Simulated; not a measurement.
# SbPb3: candidate structures, part 2 of 3

2 trial structures of SbPb3 are relaxed, then compared.

DFT PBE, scalar-relativistic, plane waves, PAW.

**6. Reference for the rattle test (candidate A)**

The input, input.yaml:

```yaml
crystal:
  lattice:
    - [-3.9504786868, 0.0, -3.9504786868]
    - [-3.9504786868, -3.9504786868, 0.0]
    - [-7.9009573736, 3.9504786868, 3.9504786868]
  atoms:
    - { symbol: Sb, position: [1.0, 1.0, 0.0] }
    - { symbol: Sb, position: [0.5, 0.5, 0.5] }
    - { symbol: Pb, position: [0.25, 0.25, 0.25] }
    - { symbol: Pb, position: [0.75, 0.75, 0.75] }
    - { symbol: Pb, position: [0.625, 0.625, 0.125] }
    - { symbol: Pb, position: [0.125, 0.125, 0.625] }
    - { symbol: Pb, position: [0.875, 0.875, 0.375] }
    - { symbol: Pb, position: [0.375, 0.375, 0.875] }
basis:
  ecutwfc: 420
kpoints:
  mp_grid: { grid: [6, 6, 6] }
hamiltonian:
  xc: pbe
scf:
  occupations: { method: gaussian, width: 0.1 }
output:
  forces: true
  stress: true
  eigenvalues: true
```

The run is started by

```
$ dft run input.yaml --threads 1 --pin off --max-ram 2560MiB --backend cpu --events-out ev --progress --plain --runs-dir out
```

The log of the run, cut to the lines that bear on the results:

```text
Warning: RAYON_NUM_THREADS=1 ignored (pool sized by the plan → 1); use --threads N
[...]
Pseudopotentials: kind: paw
Pseudopotential: Sb, paw, valence charge 15, recommended cutoff 420 eV (normal), Sb.paw
Pseudopotential: Pb, paw, valence charge 14, recommended cutoff 420 eV (normal), Pb.paw
Functional definition: PBE
[...]
Crystal: 8 atoms, lattice volume = 246.609 Å³
[...]
  atom   5  Pb    -0.04523988     0.04523988     0.04523988
  atom   6  Pb    -0.04523988     0.04523988     0.04523988
  atom   7  Pb     0.04523988    -0.04523988    -0.04523988
  atom   8  Pb     0.04523988    -0.04523988    -0.04523988
[...]
--- Stress (GPa, compression-positive) ---
       -0.326435      -0.419993      -0.419993
       -0.419993      -0.326435       0.419993
       -0.419993       0.419993      -0.326435
  P = ⅓ Tr σ = -0.3264 GPa (-3.264 kbar)
--- Band table (eV; the first three rows and the last of 32) ---
[...]
```

It took 14 s on 1 thread of Intel Xeon 6975P-C (Granite Rapids), shared host; peak memory 0.73 GiB.

The cell is 2 times the relaxed one, so that distortions of longer period can show.

**7. Random kick, then relaxation (candidate A)**

Atoms are moved at random (σ = 0.15 Å a coordinate) and the cell is strained at random by about 1.5 %.

The input, input.yaml:

```yaml
crystal:
  lattice:
    - [-3.9406918501, -0.0014237118, -3.9094070401]
    - [-3.9631695549, -4.0232388345, 0.0210539929]
    - [-7.9288894353, 4.0047351672, 3.958336487]
  atoms:
    - { symbol: Sb, position: [0.9393520537, 1.0511290212, 0.0067223549] }
    - { symbol: Sb, position: [0.4958346785, 0.5106690837, 0.4788542465] }
    - { symbol: Pb, position: [0.2533406539, 0.2588302522, 0.2711139072] }
    - { symbol: Pb, position: [0.764913429, 0.7602535818, 0.7385879329] }
    - { symbol: Pb, position: [0.6016988082, 0.6090725468, 0.123934995] }
    - { symbol: Pb, position: [0.1488426643, 0.0828785336, 0.6119349001] }
    - { symbol: Pb, position: [0.9521141275, 0.8223031915, 0.3788745836] }
    - { symbol: Pb, position: [0.3439035848, 0.4048637893, 0.8899770797] }
basis:
  ecutwfc: 420
kpoints:
  mp_grid: { grid: [6, 6, 6] }
hamiltonian:
  xc: pbe
scf:
  occupations: { method: gaussian, width: 0.1 }
output:
  forces: true
  stress: true
  eigenvalues: true
relax:
  adjacent_minimum: "off"
  f_tol: 0.015
  max_steps: 120
  cell: { stress_tol: 0.15 }
```

The run is started by

```
$ dft run input.yaml --threads 1 --pin off --max-ram 2560MiB --backend cpu --events-out ev --progress --plain --runs-dir out
```

The log of the run:

```text
Warning: RAYON_NUM_THREADS=1 ignored (pool sized by the plan → 1); use --threads N
[... 9 set-up lines as earlier in the session ...]
Crystal: 8 atoms, lattice volume = 249.824 Å³
Basis set: ecut = 420 eV, 4893 PW (Γ), exchange–correlation on 80×80×144 points (8 copies of the dense FFT grid, shifted against one another)
Bands: 69, of which v1, the nominal top of the filled ones, is band 57 counted from 1 (56 counted from 0)
Symmetry: 1 space group operations
Space group: P1 (ITA 1), of the structure as read, at distance tolerance 6.3e-5 Å
k-points: 112 of 216 (time reversal used)
[... 8 set-up lines as earlier in the session ...]
SCF iter   1: F=—  HF=-84406.253674 eV  |F-HF|=—  |Δ(HF+E_count)|=         —  Δρ=1.51e-3  dr2=3.03e-2  ethr=1.77e-3  ⟨swp⟩=9.3  Hψ=37251  notcnv=0  defer=5
preconditioner: auto → Kerker (q_TF=auto, 2.394 Å⁻¹)  [metal: Δε(μ)=0.006 eV  Ē_g=15.035 eV  σ=0.100 eV  W_gap=0.04  n_scr=60 (ndim 8)  ℏωp=22.8 eV  f_vac=0.000  D(μ)=5.01/eV (n_scr^D=28)]
SCF iter   2: F=—  HF=-84406.250766 eV  |F-HF|=—  |Δ(HF+E_count)|=   2.91e-3  Δρ=9.42e-4  dr2=1.33e-2  ethr=2.66e-5  ⟨swp⟩=1.2  Hψ=8992  notcnv=0  defer=5
SCF iter   3: F=—  HF=-84406.249262 eV  |F-HF|=—  |Δ(HF+E_count)|=   1.50e-3  Δρ=2.72e-4  dr2=4.29e-4  ethr=1.17e-5  ⟨swp⟩=2.0  Hψ=8186  notcnv=0  defer=5
SCF iter   4: F=—  HF=-84406.249179 eV  |F-HF|=—  |Δ(HF+E_count)|=   8.25e-5  Δρ=1.25e-4  dr2=8.66e-5  ethr=3.76e-7  ⟨swp⟩=2.0  Hψ=13643  notcnv=0  defer=5
SCF iter   5: F=—  HF=-84406.249313 eV  |F-HF|=—  |Δ(HF+E_count)|=   1.34e-4  Δρ=3.95e-5  dr2=7.17e-6  ethr=7.60e-8  ⟨swp⟩=3.0  Hψ=14249  notcnv=0  defer=5
SCF iter   6: F=—  HF=-84406.249313 eV  |F-HF|=—  |Δ(HF+E_count)|=   2.56e-7  Δρ=1.25e-5  dr2=8.27e-7  ethr=6.29e-9  ⟨swp⟩=2.0  Hψ=8944  notcnv=0  defer=5
SCF iter   7: F=-84406.249313 eV  HF=-84406.249313 eV  |F-HF|=1.96e-8  |Δ(HF+E_count)|=   5.12e-8  Δρ=3.29e-6  dr2=5.45e-8  ethr=8.77e-11  ⟨swp⟩=9.6  Hψ=42671  notcnv=0
SCF 1 converged in 7 iterations: F = -84406.249313 eV  dr2 = 5.45e-8
relax step   1: F+E_penalty+E_count = -84406.24931316 eV  Δ(F+E_penalty+E_count) = +0.000e0 eV  max|allowed force component| = 9.611e-1 eV/Å  Δτ_max = 0.0000 Å  P = +1.196 GPa  Ω = 249.824 Å³  (7 SCF iters, dr2 threshold 1.00e-7 eV, accepted)
Crystal: 8 atoms, lattice volume = 251.045 Å³
Basis set: ecut = 420 eV, 4917 PW (Γ), exchange–correlation on 80×80×144 points (8 copies of the dense FFT grid, shifted against one another)
[... 2 set-up lines as earlier in the session ...]
iter 1 solved again at ethr=5.49e-5 eV; its pass at ethr=3.10e-3 eV (dr2=6.26e-2 eV) is discarded
SCF iter   1: F=—  HF=-84406.780422 eV  |F-HF|=—  |Δ(HF+E_count)|=         —  Δρ=3.73e-3  dr2=6.16e-2  ethr=5.49e-5  ⟨swp⟩=1.3  Hψ=41241  notcnv=0
preconditioner: auto → Kerker (q_TF=auto, 2.392 Å⁻¹)  [metal: Δε(μ)=0.016 eV  Ē_g=14.963 eV  σ=0.100 eV  W_gap=0.09  n_scr=60 (ndim 8)  ℏωp=22.7 eV  f_vac=0.000  D(μ)=3.36/eV (n_scr^D=18)]
SCF iter   2: F=—  HF=-84406.773090 eV  |F-HF|=—  |Δ(HF+E_count)|=   7.33e-3  Δρ=2.16e-3  dr2=2.51e-2  ethr=5.40e-5  ⟨swp⟩=1.0  Hψ=7728  notcnv=0
[... 1 line left out ...]
SCF iter   4: F=—  HF=-84406.769251 eV  |F-HF|=—  |Δ(HF+E_count)|=   1.98e-4  Δρ=1.63e-4  dr2=1.25e-4  ethr=1.40e-6  ⟨swp⟩=2.0  Hψ=12932  notcnv=0
SCF iter   5: F=—  HF=-84406.769380 eV  |F-HF|=—  |Δ(HF+E_count)|=   1.28e-4  Δρ=4.43e-5  dr2=1.05e-5  ethr=1.09e-7  ⟨swp⟩=2.0  Hψ=14120  notcnv=0
SCF iter   6: F=—  HF=-84406.769379 eV  |F-HF|=—  |Δ(HF+E_count)|=   6.41e-7  Δρ=1.24e-5  dr2=8.65e-7  ethr=9.24e-9  ⟨swp⟩=2.0  Hψ=8992  notcnv=0
SCF iter   7: F=-84406.769379 eV  HF=-84406.769379 eV  |F-HF|=2.53e-8  |Δ(HF+E_count)|=   2.68e-8  Δρ=3.48e-6  dr2=5.77e-8  ethr=7.02e-10  ⟨swp⟩=7.6  Hψ=34708  notcnv=0
SCF 2 converged in 7 iterations: F = -84406.769379 eV  dr2 = 5.77e-8
relax step   2: F+E_penalty+E_count = -84406.76937896 eV  Δ(F+E_penalty+E_count) = -5.201e-1 eV  max|allowed force component| = 2.203e-1 eV/Å  Δτ_max = 0.1987 Å  P = -0.598 GPa  Ω = 251.045 Å³  energy of the carried Pulay correction = -1.859e-4 eV  (7 SCF iters, dr2 threshold 8.00e-7 eV, accepted)
Crystal: 8 atoms, lattice volume = 241.346 Å³
Basis set: ecut = 420 eV, 4713 PW (Γ), exchange–correlation on 80×80×144 points (8 copies of the dense FFT grid, shifted against one another)
iter 1 solved again at ethr=3.99e-5 eV; its pass at ethr=3.10e-3 eV (dr2=4.55e-2 eV) is discarded
SCF iter   1: F=—  HF=-84406.896306 eV  |F-HF|=—  |Δ(HF+E_count)|=         —  Δρ=3.59e-3  dr2=4.50e-2  ethr=3.99e-5  ⟨swp⟩=2.8  Hψ=46211  notcnv=0
preconditioner: auto → Kerker (q_TF=auto, 2.408 Å⁻¹)  [metal: Δε(μ)=0.009 eV  Ē_g=15.063 eV  σ=0.100 eV  W_gap=0.05  n_scr=58 (ndim 8)  ℏωp=23.2 eV  f_vac=0.000  D(μ)=2.99/eV (n_scr^D=16)]
SCF iter   2: F=—  HF=-84406.888867 eV  |F-HF|=—  |Δ(HF+E_count)|=   7.44e-3  Δρ=2.00e-3  dr2=1.62e-2  ethr=3.95e-5  ⟨swp⟩=2.0  Hψ=8853  notcnv=0
SCF iter   3: F=—  HF=-84406.885809 eV  |F-HF|=—  |Δ(HF+E_count)|=   3.06e-3  Δρ=4.65e-4  dr2=1.22e-3  ethr=1.42e-5  ⟨swp⟩=2.0  Hψ=13906  notcnv=0
SCF iter   4: F=—  HF=-84406.885621 eV  |F-HF|=—  |Δ(HF+E_count)|=   1.88e-4  Δρ=1.28e-4  dr2=6.55e-5  ethr=1.07e-6  ⟨swp⟩=2.0  Hψ=9157  notcnv=0
SCF iter   5: F=—  HF=-84406.885750 eV  |F-HF|=—  |Δ(HF+E_count)|=   1.29e-4  Δρ=4.16e-5  dr2=6.06e-6  ethr=5.75e-8  ⟨swp⟩=2.0  Hψ=13893  notcnv=0
Step cancelled. What follows is not a result of the run: it is the report of the last solve that finished, which converged after 7 SCF iterations.
Free energy (F): -84406.769379 eV
Harris-Foulkes:  -84406.769379 eV  (|F-HF|=2.53e-8)
Internal energy: -84406.752226 eV  (E = F + TS)
E sigma→0 (E₀):  -84406.760802 eV
Entropy (-TS):   -0.017153 eV (-2.144 meV/atom)
Fermi energy:    10.209704 eV
--- Per-component energies (eV) ---
  E_band       = -612.040839
  E_kinetic    = 2141.026355
  E_local      = -9389.929745  (includes V_loc(G=0)·N_el)
  E_nonlocal   = 2820.850549
  E_hartree    = 3897.262225
  E_xc         = -1598.795871
  E_vxc        = -983.721108  (∫ρ·V_xc dr)
  E_paw        = -71582.717042  (= ΣΔE_a)
  E_vpaw       = -2994.795013  (= ΣTr[D̂ρ^β])
  E_aug_tail   = 0.000296  (compensation charges beyond the density's cutoff)
  E_ewald      = -10694.448991
  E_smearing   = -0.017153  (= −TS)
  E_closure    = -0.000000  (closes the sum)
  Σ components = -84406.769379   (vs F -84406.769379, Δ=0.00e0)
--- Forces (eV/Å), atoms counted from 1 ---
  atom   1  Sb     0.02285877     0.17145252    -0.11119200
  atom   2  Sb    -0.11737589     0.20997164    -0.12525175
  atom   3  Pb     0.14688595     0.04205344    -0.06473158
  atom   4  Pb     0.02468383     0.10232225     0.05770684
  atom   5  Pb    -0.18846331    -0.16498297    -0.01679310
  atom   6  Pb    -0.18854178    -0.15285591     0.17446466
  atom   7  Pb     0.15152349    -0.18972622     0.22028768
  atom   8  Pb     0.14842075    -0.01823991    -0.13446903
  max |Σ_I F_I| component: 2.17e-5 eV/Å
--- Stress (GPa, compression-positive) ---
       -0.460346      -0.243222       0.041354
       -0.243222      -0.707377       0.079736
        0.041354       0.079736      -0.700060
  P = ⅓ Tr σ = -0.6226 GPa (-6.226 kbar)
--- Band table (eV; the first three rows and the last of 112) ---
  k-point 0: bands = ["-18.8878", "-18.8858", "-18.8748", "-18.8715", "-18.8708", "-18.8661", "-18.8648", "-18.8528", "-18.8497", "-18.8490", "-6.9926", "-6.9855", "-6.9596", "-6.9467", "-6.9419", "-6.9394", "-6.9131", "-6.9032", "-6.8761", "-6.8691", "-6.8654", "-6.8640", "-6.8590", "-6.8353", "-6.8322", "-6.8287", "-6.8264", "-6.8141", "-6.7783", "-6.7631", "-6.7468", "-6.7439", "-6.7381", "-6.7198", "-6.7103", "-6.7068", "-6.7002", "-6.6974", "-6.6729", "-6.6415", "-1.4524", "0.0772", "0.4560", "2.5836", "2.9439", "3.0128", "3.2558", "4.6796", "7.5673", "7.8417", "8.0485", "8.1943", "8.2876", "8.3295", "8.5843", "9.0041", "9.1299", "9.1730", "9.5590", "9.7696", "9.7932", "9.9644", "10.3522", "12.7714", "12.9788", "13.0930", "13.2128", "13.6235", "14.3536"]
  k-point 1: bands = ["-18.8878", "-18.8858", "-18.8748", "-18.8715", "-18.8708", "-18.8661", "-18.8648", "-18.8528", "-18.8497", "-18.8490", "-6.9918", "-6.9838", "-6.9579", "-6.9456", "-6.9432", "-6.9421", "-6.9169", "-6.9090", "-6.8793", "-6.8776", "-6.8655", "-6.8622", "-6.8512", "-6.8335", "-6.8305", "-6.8249", "-6.8207", "-6.8068", "-6.7779", "-6.7641", "-6.7501", "-6.7457", "-6.7391", "-6.7196", "-6.7107", "-6.7070", "-6.7006", "-6.6986", "-6.6737", "-6.6418", "-1.4053", "-0.2652", "0.8552", "2.5355", "2.8804", "2.9691", "3.3803", "4.5733", "7.5764", "7.8075", "7.9441", "8.1171", "8.2384", "8.2836", "8.4445", "8.9864", "9.1901", "9.2798", "9.6030", "9.7614", "9.8860", "10.1768", "11.0881", "12.0998", "12.2213", "13.2862", "13.8751", "13.9620", "14.4234"]
  k-point 2: bands = ["-18.8878", "-18.8858", "-18.8748", "-18.8716", "-18.8708", "-18.8661", "-18.8648", "-18.8528", "-18.8497", "-18.8490", "-6.9901", "-6.9795", "-6.9576", "-6.9494", "-6.9448", "-6.9364", "-6.9234", "-6.9174", "-6.8949", "-6.8914", "-6.8592", "-6.8549", "-6.8376", "-6.8360", "-6.8318", "-6.8153", "-6.8045", "-6.7946", "-6.7772", "-6.7681", "-6.7559", "-6.7496", "-6.7427", "-6.7195", "-6.7114", "-6.7081", "-6.7035", "-6.6984", "-6.6754", "-6.6424", "-1.2672", "-0.6666", "1.4111", "2.3512", "2.8013", "2.8798", "3.6407", "4.3061", "7.6220", "7.7459", "7.7908", "7.9777", "8.0455", "8.3490", "8.4037", "8.5751", "9.2171", "9.2804", "10.0035", "10.0567", "10.4028", "11.0988", "11.3352", "11.4295", "11.8912", "12.7464", "13.6830", "14.6591", "14.7655"]
  k-point 111: bands = ["-18.8878", "-18.8858", "-18.8748", "-18.8716", "-18.8707", "-18.8660", "-18.8648", "-18.8528", "-18.8497", "-18.8489", "-7.0104", "-6.9924", "-6.9738", "-6.9525", "-6.9427", "-6.9152", "-6.9101", "-6.8852", "-6.8818", "-6.8764", "-6.8502", "-6.8433", "-6.8356", "-6.8294", "-6.8245", "-6.8196", "-6.8162", "-6.8127", "-6.8017", "-6.7823", "-6.7684", "-6.7637", "-6.7452", "-6.7394", "-6.7239", "-6.7014", "-6.6996", "-6.6813", "-6.6583", "-6.6338", "0.0880", "0.2102", "1.1837", "1.2344", "2.1894", "2.2908", "2.4906", "2.5846", "6.4145", "6.6144", "7.5744", "7.7111", "8.3056", "8.4533", "9.8566", "10.0650", "10.3478", "10.4969", "10.7353", "10.8371", "12.3069", "12.4494", "12.7640", "12.8820", "13.1574", "13.3368", "14.0897", "14.2646", "14.5639"]
End of that report.
Error: SIGTERM received: cancelled by the caller after 5 completed SCF iterations
```

It took 4.1 min on 1 thread of Intel Xeon 6975P-C (Granite Rapids), shared host.

The run hit its time limit, so its numbers aren't used.

**8. Candidate B: TiAl3 (D0_22) type (I4/mmm, No. 139)**

Symmetry: I4/mmm, No. 139, tetragonal system. Conventional cell: a = 4.784 Å, b = 4.784 Å, c = 10.687 Å, α = 90.00°, β = 90.00°, γ = 90.00°. Around Sb (site symmetry 4/mmm) lie 12 Pb at 3.38 to 3.59 Å. Pb (site symmetry 4/mmm) is surrounded by 4 Sb at 3.38 Å and 8 Pb at 3.59 Å. Around Pb (site symmetry -4m2) lie 8 Pb at 3.38 to 3.59 Å and 4 Sb at 3.59 Å.

```
Sb Pb
1.0
    -2.39217    2.39217    5.34355
     2.39217   -2.39217    5.34355
     2.39217    2.39217   -5.34355
Sb Pb
1 3
Cartesian
  0.0000 0.0000 0.0000
  0.0000 0.0000 5.3436
  2.3922 0.0000 2.6718
  0.0000 2.3922 2.6718
```

**9. Quick check of gap, pressure and forces (candidate B)**

The input, input.yaml:

```yaml
crystal:
  lattice:
    - [-2.3921716693, 2.3921716693, 5.3435523002]
    - [2.3921716693, -2.3921716693, 5.3435523002]
    - [2.3921716693, 2.3921716693, -5.3435523002]
  atoms:
    - { symbol: Sb, position: [0.0, 0.0, 0.0] }
    - { symbol: Pb, position: [0.5, 0.5, 0.0] }
    - { symbol: Pb, position: [0.25, 0.75, 0.5] }
    - { symbol: Pb, position: [0.75, 0.25, 0.5] }
basis:
  ecutwfc: 420
kpoints:
  mp_grid: { grid: [6, 6, 6] }
hamiltonian:
  xc: pbe
scf:
  occupations: { method: gaussian, width: 0.1 }
  lower_state_search: "off"
output:
  forces: true
  stress: true
  eigenvalues: true
```

The run is started by

```
$ dft run input.yaml --threads 1 --pin off --max-ram 2560MiB --backend cpu --events-out ev --progress --plain --runs-dir out
```

The log of the run, cut to the lines that bear on the results:

```text
[...]
SCF converged after 7 iterations
Free energy (F): -42203.531401 eV
[...]
E sigma→0 (E₀):  -42203.523472 eV
Entropy (-TS):   -0.015859 eV (-3.965 meV/atom)
Fermi energy:    10.617520 eV
[...]
--- Forces (eV/Å), atoms counted from 1 ---
  atom   1  Sb     0.00000000     0.00000000     0.00000000
  atom   2  Pb     0.00000000     0.00000000    -0.00000000
  atom   3  Pb     0.00000000    -0.00000000     0.00000000
  atom   4  Pb     0.00000000     0.00000000     0.00000000
[...]
--- Stress (GPa, compression-positive) ---
        1.080569      -0.000000      -0.000000
       -0.000000       1.080569      -0.000000
       -0.000000      -0.000000       0.824794
  P = ⅓ Tr σ = 0.9953 GPa (9.953 kbar)
--- Band table (eV; the first three rows and the last of 30) ---
[...]
```

It took 3.9 s on 1 thread of Intel Xeon 6975P-C (Granite Rapids), shared host; peak memory 0.47 GiB.

From the probe: pressure 1.0 GPa, largest force 0.00 eV/Å, gap on this mesh none (metal). By this gap the next run takes a mesh of 14×14×14.

(Part 2 of 3 ends here.)
